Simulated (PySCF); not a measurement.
# C2H6BFN2: spin-spin couplings at several levels of theory, part 3 of 4

PySCF 2.14.0. Atoms count from 0.

## Step 9: Indirect couplings: BHandHLYP/pcJ-1

What the job is given:

```
{"job": {"kind": "j", "xc": "BHandHLYP", "basis": "pcJ-1"}, "charge": 0, "multiplicity": 1}
C      1.843890     0.761256    -0.429857
C      0.731567     0.100809    -0.753685
F      0.637956    -0.402322    -2.006432
B     -0.532993    -0.213942     0.149867
N     -0.662784     0.388325     1.421527
N     -1.471683    -1.118249    -0.385384
H      1.969801     1.167480     0.574669
H      2.654157     0.900392    -1.150011
H     -0.037113     1.107099     1.751080
H     -1.449894     0.229329     2.033570
H     -2.318953    -1.413963     0.076374
H     -1.321187    -1.533149    -1.293968
```

With the program's defaults for keys left out, this is: BHandHLYP/pcJ-1 indirect spin-spin coupling, non-relativistic, gas phase.

What it wrote:

```text
coarse grid: 10192 points
cycle   1  E = -313.8423817789  dE =  7.492e-01  |g| = 5.859e-01  |ddm| = 2.691e+00
cycle   2  E = -313.8620250507  dE = -1.964e-02  |g| = 5.562e-01  |ddm| = 6.239e-01
cycle   3  E = -313.9116823627  dE = -4.966e-02  |g| = 5.906e-02  |ddm| = 2.939e-01
cycle   4  E = -313.9122602107  dE = -5.778e-04  |g| = 2.474e-02  |ddm| = 5.382e-02
cycle   5  E = -313.9123870225  dE = -1.268e-04  |g| = 6.100e-03  |ddm| = 2.062e-02
cycle   6  E = -313.9123932805  dE = -6.258e-06  |g| = 1.741e-03  |ddm| = 3.879e-03
final grid: 99448 points
cycle   7  E = -313.9396096807  dE = -4.987e-05  |g| = 5.064e-03  |ddm| = 1.272e-02
cycle   8  E = -313.9396099018  dE = -2.211e-07  |g| = 5.099e-03  |ddm| = 5.130e-03
cycle   9  E = -313.9396145017  dE = -4.600e-06  |g| = 2.981e-04  |ddm| = 2.514e-03
cycle  10  E = -313.9396145143  dE = -1.255e-08  |g| = 1.842e-04  |ddm| = 3.237e-04
cycle  11  E = -313.9396145203  dE = -6.033e-09  |g| = 3.872e-05  |ddm| = 1.242e-04
cycle  12  E = -313.9396145207  dE = -3.370e-10  |g| = 1.271e-05  |ddm| = 3.524e-05
converged SCF energy = -313.9396145207

Indirect spin-spin couplings (Hz)
  i      j    bonds     total        FC       PSO       DSO        SD
  0 C    1 C    1     92.227   102.060   -10.047     0.214         -
  0 C    2 F    2     37.865    42.303   -21.626    -0.260    17.448
  0 C    3 B    2      6.001     5.596     0.291    -0.016     0.130
  0 C    4 N    3     -0.338    -0.049    -0.038    -0.000    -0.251
  0 C    5 N    3     -1.359    -0.879    -0.231     0.031    -0.279
  0 C    6 H    1    182.219   181.075     0.509     0.635         -
  0 C    7 H    1    181.805   180.796     0.379     0.630         -
  0 C    8 H    4     -0.546    -0.410    -0.357     0.221         -
  0 C    9 H    4     -0.790    -0.779     0.389    -0.400         -
  0 C   10 H    4      0.639     0.588     0.464    -0.413         -
  0 C   11 H    4     -0.159    -0.221     0.391    -0.329         -
  1 C    2 F    1   -307.815  -297.680    -7.789     0.801    -3.147
  1 C    3 B    1     96.339    96.260    -0.971     0.391     0.659
  1 C    4 N    2     -5.608    -5.756    -0.005    -0.018     0.171
  1 C    5 N    2     -2.117    -2.185    -0.075    -0.016     0.159
  1 C    6 H    2      9.049    10.935    -1.605    -0.282         -
  1 C    7 H    2    -13.233   -11.379    -1.473    -0.381         -
  1 C    8 H    3      2.768     2.866    -0.253     0.154         -
  1 C    9 H    3     11.517    11.561     0.370    -0.413         -
  1 C   10 H    3      7.495     7.505     0.448    -0.458         -
  1 C   11 H    3      3.291     3.307    -0.123     0.107         -
  2 F    3 B    2     40.978    40.382     0.058     0.039     0.499
  2 F    4 N    3     -3.092    -3.127    -0.304     0.115     0.223
  2 F    5 N    3      0.279    -0.568     0.554    -0.028     0.321
  2 F    6 H    3     47.314    51.381    -2.341    -2.271     0.546
  2 F    7 H    3     17.957    23.380    -4.519    -0.223    -0.681
  2 F    9 H    4      6.341     6.447     1.300    -1.506     0.100
  2 F   10 H    4      1.469     1.148     1.914    -1.696     0.104
  2 F   11 H    4     -0.772    -0.762    -1.926     1.656     0.260
  3 B    4 N    1    -39.768   -41.780     2.278    -0.111    -0.155
  3 B    5 N    1    -39.149   -41.265     2.424    -0.114    -0.193
  3 B    6 H    3      3.277     3.329    -0.118     0.086    -0.020
  3 B    7 H    3      7.379     7.338     0.490    -0.488     0.040
  3 B    8 H    2      1.633     2.548    -0.093    -0.709    -0.114
  3 B    9 H    2      0.537     1.469    -0.039    -0.762    -0.131
  3 B   10 H    2      1.239     2.189    -0.016    -0.800    -0.133
  3 B   11 H    2      0.264     1.268    -0.247    -0.631    -0.127
  4 N    5 N    2      1.491     1.410    -0.145    -0.003     0.229
  4 N    7 H    4      0.174     0.190    -0.143     0.124     0.003
  4 N    8 H    1    -94.044   -90.497    -2.918    -0.266    -0.362
  4 N    9 H    1    -92.704   -89.093    -2.993    -0.258    -0.359
  4 N   10 H    3     -1.057    -1.289     0.116     0.041     0.076
  4 N   11 H    3     -4.312    -4.397    -0.154     0.232     0.007
  5 N    7 H    4     -0.601    -0.581    -0.155     0.131     0.004
  5 N    8 H    3     -4.300    -4.395    -0.146     0.234     0.008
  5 N    9 H    3     -1.224    -1.464     0.132     0.031     0.076
  5 N   10 H    1    -93.174   -89.553    -2.981    -0.265    -0.376
  5 N   11 H    1    -95.600   -92.360    -2.619    -0.288    -0.333
  6 H    7 H    2     -4.959    -5.230     3.636    -3.364         -
  6 H    8 H    5      0.190    -0.050    -2.578     2.817         -
  6 H    9 H    5      0.249     0.310     1.192    -1.253         -
  6 H   10 H    5      0.409     0.519     1.142    -1.251         -
  7 H   10 H    5      1.205     1.310     1.405    -1.510         -
  7 H   11 H    5      0.268     0.378     0.994    -1.104         -
  8 H    9 H    2     -5.348    -6.223     6.237    -5.362         -
  8 H   10 H    4     -0.241    -0.030     2.008    -2.220         -
  8 H   11 H    4      3.122     3.302     2.142    -2.322         -
 10 H   11 H    2     -4.004    -4.824     6.189    -5.369         -
```

Wall time 46 s (1 thread of Arm Neoverse V1, shared host); peak memory 0.91 GiB.

This run: J(C1,F2) -307.8 Hz, J(C0,H6) 182.2 Hz, J(C0,H7) 181.8 Hz (means over like pairs).

## Step 10: J couplings: B3LYP/pcJ-0

Same as in step 9 but for these lines:

```diff
@@ -1,2 +1,2 @@
-{"job": {"kind": "j", "xc": "BHandHLYP", "basis": "pcJ-1"}, "charge": 0, "multiplicity": 1}
+{"job": {"kind": "j", "xc": "B3LYP", "basis": "pcJ-0"}, "charge": 0, "multiplicity": 1}
 C      1.843890     0.761256    -0.429857
```

With the program's defaults for keys left out, this is: B3LYP/pcJ-0 indirect spin-spin coupling, non-relativistic, gas phase.

What it wrote:

```text
coarse grid: 10192 points
cycle   1  E = -313.4866684393  dE =  3.295e-01  |g| = 6.879e-01  |ddm| = 3.606e+00
cycle   2  E = -313.4438508162  dE =  4.282e-02  |g| = 8.650e-01  |ddm| = 1.157e+00
cycle   3  E = -313.5789630798  dE = -1.351e-01  |g| = 8.087e-02  |ddm| = 6.266e-01
cycle   4  E = -313.5804680814  dE = -1.505e-03  |g| = 3.349e-02  |ddm| = 1.180e-01
cycle   5  E = -313.5807141371  dE = -2.461e-04  |g| = 1.156e-02  |ddm| = 3.657e-02
cycle   6  E = -313.5807448366  dE = -3.070e-05  |g| = 2.043e-03  |ddm| = 1.073e-02
cycle   7  E = -313.5807456688  dE = -8.322e-07  |g| = 1.074e-03  |ddm| = 2.690e-03
final grid: 99448 points
cycle   8  E = -313.5437838652  dE = -6.331e-05  |g| = 5.798e-03  |ddm| = 1.250e-02
cycle   9  E = -313.5437801843  dE =  3.681e-06  |g| = 6.489e-03  |ddm| = 8.780e-03
cycle  10  E = -313.5437887826  dE = -8.598e-06  |g| = 1.417e-03  |ddm| = 5.898e-03
cycle  11  E = -313.5437891780  dE = -3.954e-07  |g| = 5.849e-04  |ddm| = 1.748e-03
cycle  12  E = -313.5437892597  dE = -8.166e-08  |g| = 1.205e-04  |ddm| = 5.812e-04
cycle  13  E = -313.5437892632  dE = -3.533e-09  |g| = 7.029e-06  |ddm| = 1.132e-04
cycle  14  E = -313.5437892632  dE = -4.547e-13  |g| = 7.328e-06  |ddm| = 1.159e-05
converged SCF energy = -313.5437892632

Indirect spin-spin couplings (Hz)
  i      j    bonds     total        FC       PSO       DSO        SD
  0 C    1 C    1     54.349    64.022    -9.907     0.234         -
  0 C    2 F    2     -2.868     8.827   -26.013    -0.209    14.527
  0 C    3 B    2      0.397     0.127     0.235    -0.012     0.047
  0 C    4 N    3      0.089     0.316    -0.032    -0.000    -0.194
  0 C    5 N    3     -0.844    -0.398    -0.234     0.031    -0.243
  0 C    6 H    1    149.359   148.004     0.593     0.762         -
  0 C    7 H    1    147.315   146.058     0.507     0.751         -
  0 C    8 H    4     -0.236    -0.191    -0.266     0.220         -
  0 C    9 H    4     -0.668    -0.490     0.209    -0.387         -
  0 C   10 H    4      0.440     0.564     0.278    -0.402         -
  1 C    2 F    1   -394.010  -375.319   -18.725     0.967    -0.934
  1 C    3 B    1     75.253    75.382    -1.037     0.396     0.511
  1 C    4 N    2     -3.579    -3.645    -0.018    -0.018     0.102
  1 C    5 N    2     -1.280    -1.289    -0.074    -0.016     0.099
  1 C    6 H    2      9.385    11.383    -1.751    -0.246         -
  1 C    7 H    2     -8.455    -6.602    -1.512    -0.340         -
  1 C    8 H    3      2.817     2.902    -0.243     0.158         -
  1 C    9 H    3     10.017    10.224     0.193    -0.400         -
  1 C   10 H    3      6.862     7.034     0.272    -0.444         -
  1 C   11 H    3      3.265     3.218    -0.065     0.113         -
  2 F    3 B    2     11.884    10.202     0.801     0.082     0.798
  2 F    4 N    3     -0.369     0.235    -0.794     0.109     0.081
  2 F    5 N    3      1.793     1.052     0.555    -0.032     0.219
  2 F    6 H    3     40.334    45.874    -3.172    -2.140    -0.228
  2 F    7 H    3     17.735    25.379    -6.226    -0.124    -1.293
  2 F    8 H    4      0.432     0.102     1.343    -1.150     0.137
  2 F    9 H    4      3.082     2.974     1.453    -1.441     0.096
  2 F   10 H    4      1.494     1.723     1.311    -1.623     0.082
  2 F   11 H    4      0.366    -0.049    -1.459     1.627     0.247
  3 B    4 N    1    -29.500   -31.667     2.445    -0.118    -0.160
  3 B    5 N    1    -30.013   -32.258     2.561    -0.121    -0.195
  3 B    6 H    3      1.908     1.920    -0.093     0.094    -0.013
  3 B    7 H    3      6.318     6.440     0.312    -0.474     0.040
  3 B    8 H    2      1.075     2.254    -0.453    -0.654    -0.073
  3 B    9 H    2      0.252     1.458    -0.406    -0.707    -0.093
  3 B   10 H    2      0.538     1.781    -0.403    -0.743    -0.095
  3 B   11 H    2     -0.049     1.181    -0.569    -0.575    -0.087
  4 N    5 N    2      0.616     0.476    -0.147    -0.003     0.289
  4 N    6 H    4     -0.265    -0.257     0.037    -0.082     0.037
  4 N    8 H    1    -73.085   -70.010    -2.609    -0.361    -0.104
  4 N    9 H    1    -70.981   -67.820    -2.706    -0.353    -0.102
  4 N   10 H    3     -1.195    -1.486     0.171     0.036     0.084
  4 N   11 H    3     -3.947    -4.163    -0.044     0.225     0.035
  5 N    7 H    4     -0.556    -0.588    -0.106     0.128     0.010
  5 N    8 H    3     -3.840    -4.068    -0.034     0.227     0.035
  5 N    9 H    3     -1.304    -1.596     0.182     0.027     0.083
  5 N   10 H    1    -71.677   -68.477    -2.721    -0.360    -0.119
  5 N   11 H    1    -74.338   -71.515    -2.358    -0.382    -0.084
  6 H    7 H    2     -2.367    -1.482     2.215    -3.100         -
  6 H    8 H    5      1.098    -0.113    -1.512     2.723         -
  6 H    9 H    5     -0.387     0.193     0.630    -1.210         -
  6 H   10 H    5     -0.216     0.339     0.665    -1.220         -
  6 H   11 H    5     -0.433     0.157     0.685    -1.275         -
  7 H    8 H    5     -0.275     0.047     0.503    -0.824         -
  7 H    9 H    5     -0.657     0.026     0.909    -1.592         -
  7 H   10 H    5      0.534     1.187     0.820    -1.472         -
  7 H   11 H    5     -0.207     0.316     0.562    -1.084         -
  8 H    9 H    2     -3.263    -1.965     3.602    -4.899         -
  8 H   10 H    4     -1.095    -0.021     1.067    -2.141         -
  8 H   11 H    4      1.679     2.732     1.195    -2.248         -
  9 H   10 H    4      0.413     0.173    -0.656     0.896         -
  9 H   11 H    4     -1.024     0.036     1.068    -2.127         -
 10 H   11 H    2     -2.144    -0.790     3.555    -4.909         -
```

Run time: 20 s. Hardware: 1 thread of Arm Neoverse V1, shared host; peak memory 0.5 GiB.

This run: J(C1,F2) -394.0 Hz, J(C0,H6) 149.4 Hz, J(C0,H7) 147.3 Hz (means over like pairs).

## Step 11: Spin-spin couplings: B3LYP/def2-TZVP

Same as in step 10 but for these lines:

```diff
@@ -1,2 +1,2 @@
-{"job": {"kind": "j", "xc": "B3LYP", "basis": "pcJ-0"}, "charge": 0, "multiplicity": 1}
+{"job": {"kind": "j", "xc": "B3LYP", "basis": "def2-TZVP"}, "charge": 0, "multiplicity": 1}
 C      1.843890     0.761256    -0.429857
```

Level: B3LYP/def2-TZVP indirect spin-spin coupling, non-relativistic, gas phase.

What it wrote:

```text
coarse grid: 10192 points
cycle   1  E = -314.1405716069  dE =  6.502e-01  |g| = 7.158e-01  |ddm| = 2.594e+00
cycle   2  E = -314.0609018206  dE =  7.967e-02  |g| = 9.864e-01  |ddm| = 1.212e+00
cycle   3  E = -314.2410307157  dE = -1.801e-01  |g| = 9.249e-02  |ddm| = 7.306e-01
cycle   4  E = -314.2426433331  dE = -1.613e-03  |g| = 3.746e-02  |ddm| = 8.985e-02
cycle   5  E = -314.2429290671  dE = -2.857e-04  |g| = 1.139e-02  |ddm| = 2.733e-02
cycle   6  E = -314.2429503053  dE = -2.124e-05  |g| = 3.165e-03  |ddm| = 8.689e-03
cycle   7  E = -314.2429519890  dE = -1.684e-06  |g| = 9.421e-04  |ddm| = 2.949e-03
final grid: 99448 points
cycle   8  E = -314.2341687982  dE = -6.376e-05  |g| = 7.903e-03  |ddm| = 6.713e-02
cycle   9  E = -314.2341573878  dE =  1.141e-05  |g| = 1.091e-02  |ddm| = 1.123e-02
cycle  10  E = -314.2341810109  dE = -2.362e-05  |g| = 9.817e-04  |ddm| = 6.423e-03
cycle  11  E = -314.2341811986  dE = -1.877e-07  |g| = 3.550e-04  |ddm| = 8.393e-04
cycle  12  E = -314.2341812228  dE = -2.416e-08  |g| = 1.738e-04  |ddm| = 2.955e-04
cycle  13  E = -314.2341812298  dE = -6.991e-09  |g| = 2.216e-05  |ddm| = 1.394e-04
cycle  14  E = -314.2341812298  dE = -6.673e-11  |g| = 1.092e-05  |ddm| = 2.003e-05
converged SCF energy = -314.2341812298

Indirect spin-spin couplings (Hz)
  i      j    bonds     total        FC       PSO       DSO        SD
  0 C    1 C    1     76.794    85.523    -8.934     0.205         -
  0 C    2 F    2     13.726    24.255   -21.373    -0.262    11.107
  0 C    3 B    2      9.019     8.636     0.289    -0.017     0.111
  0 C    4 N    3      0.080     0.322    -0.043     0.000    -0.199
  0 C    5 N    3     -1.046    -0.647    -0.227     0.032    -0.204
  0 C    6 H    1    161.007   159.520     0.818     0.670         -
  0 C    7 H    1    158.626   157.252     0.713     0.660         -
  0 C    8 H    4     -0.261    -0.157    -0.323     0.220         -
  0 C    9 H    4     -0.586    -0.518     0.330    -0.398         -
  0 C   10 H    4      0.803     0.803     0.412    -0.412         -
  1 C    2 F    1   -366.216  -358.759   -10.421     0.833     2.130
  1 C    3 B    1     91.285    91.268    -0.932     0.390     0.559
  1 C    4 N    2     -6.400    -6.463    -0.023    -0.016     0.102
  1 C    5 N    2     -2.781    -2.768    -0.076    -0.015     0.078
  1 C    6 H    2     14.091    15.821    -1.442    -0.288         -
  1 C    7 H    2     -7.680    -5.896    -1.409    -0.376         -
  1 C    8 H    3      2.544     2.556    -0.160     0.148         -
  1 C    9 H    3     10.160    10.270     0.304    -0.414         -
  1 C   10 H    3      6.259     6.365     0.349    -0.455         -
  1 C   11 H    3      2.891     2.883    -0.103     0.111         -
  2 F    3 B    2     39.038    38.595    -0.054     0.042     0.455
  2 F    4 N    3     -2.754    -2.732    -0.239     0.116     0.101
  2 F    5 N    3      0.880     0.247     0.599    -0.027     0.061
  2 F    6 H    3     48.618    53.628    -3.739    -2.258     0.988
  2 F    7 H    3     25.197    30.847    -4.592    -0.205    -0.853
  2 F    8 H    4     -0.893     0.143    -0.005    -1.214     0.182
  2 F    9 H    4      4.573     5.321     0.724    -1.496     0.024
  2 F   10 H    4      0.761     0.878     1.491    -1.680     0.072
  2 F   11 H    4     -0.368    -0.177    -1.996     1.654     0.151
  3 B    4 N    1    -38.361   -40.117     2.008    -0.108    -0.144
  3 B    5 N    1    -37.629   -39.474     2.132    -0.111    -0.177
  3 B    6 H    3      2.080     2.107    -0.091     0.088    -0.023
  3 B    7 H    3      5.684     5.755     0.385    -0.486     0.031
  3 B    8 H    2      2.225     3.218    -0.229    -0.698    -0.066
  3 B    9 H    2      1.156     2.156    -0.169    -0.753    -0.079
  3 B   10 H    2      1.708     2.732    -0.157    -0.791    -0.075
  3 B   11 H    2      1.188     2.246    -0.357    -0.621    -0.079
  4 N    5 N    2      1.417     1.339    -0.131    -0.004     0.213
  4 N    6 H    4     -0.322    -0.315     0.040    -0.082     0.035
  4 N    8 H    1    -81.942   -78.369    -3.044    -0.282    -0.246
  4 N    9 H    1    -79.702   -76.030    -3.150    -0.274    -0.247
  4 N   10 H    3     -1.199    -1.402     0.099     0.041     0.063
  4 N   11 H    3     -4.223    -4.332    -0.119     0.232    -0.004
  5 N    7 H    4     -0.770    -0.763    -0.141     0.131     0.003
  5 N    8 H    3     -4.180    -4.301    -0.109     0.234    -0.005
  5 N    9 H    3     -1.356    -1.566     0.115     0.032     0.063
  5 N   10 H    1    -80.109   -76.446    -3.121    -0.282    -0.260
  5 N   11 H    1    -82.936   -79.645    -2.777    -0.304    -0.210
  6 H    7 H    2     -0.709    -0.377     2.979    -3.310         -
  6 H    8 H    5      0.431    -0.079    -2.284     2.794         -
  7 H    8 H    5     -0.207     0.025     0.614    -0.846         -
  7 H    9 H    5     -0.358    -0.027     1.298    -1.628         -
  7 H   10 H    5      0.757     1.051     1.208    -1.502         -
  8 H    9 H    2     -4.448    -4.877     5.696    -5.267         -
  8 H   10 H    4     -0.578    -0.056     1.679    -2.200         -
  8 H   11 H    4      2.242     2.753     1.794    -2.304         -
  9 H   10 H    4      0.308     0.154    -0.734     0.888         -
  9 H   11 H    4     -0.515     0.001     1.670    -2.187         -
 10 H   11 H    2     -3.239    -3.563     5.598    -5.274         -
```

Run time: 96 s. Hardware: 1 thread of Arm Neoverse V1, shared host; peak memory 0.81 GiB.

The basis is not made for couplings: without tight functions at the nuclei these values are rough.

Key values: J(C1,F2) -366.2 Hz, J(C0,H6) 161.0 Hz, J(C0,H7) 158.6 Hz (means over like pairs).

(Part 3 of 4 ends here.)
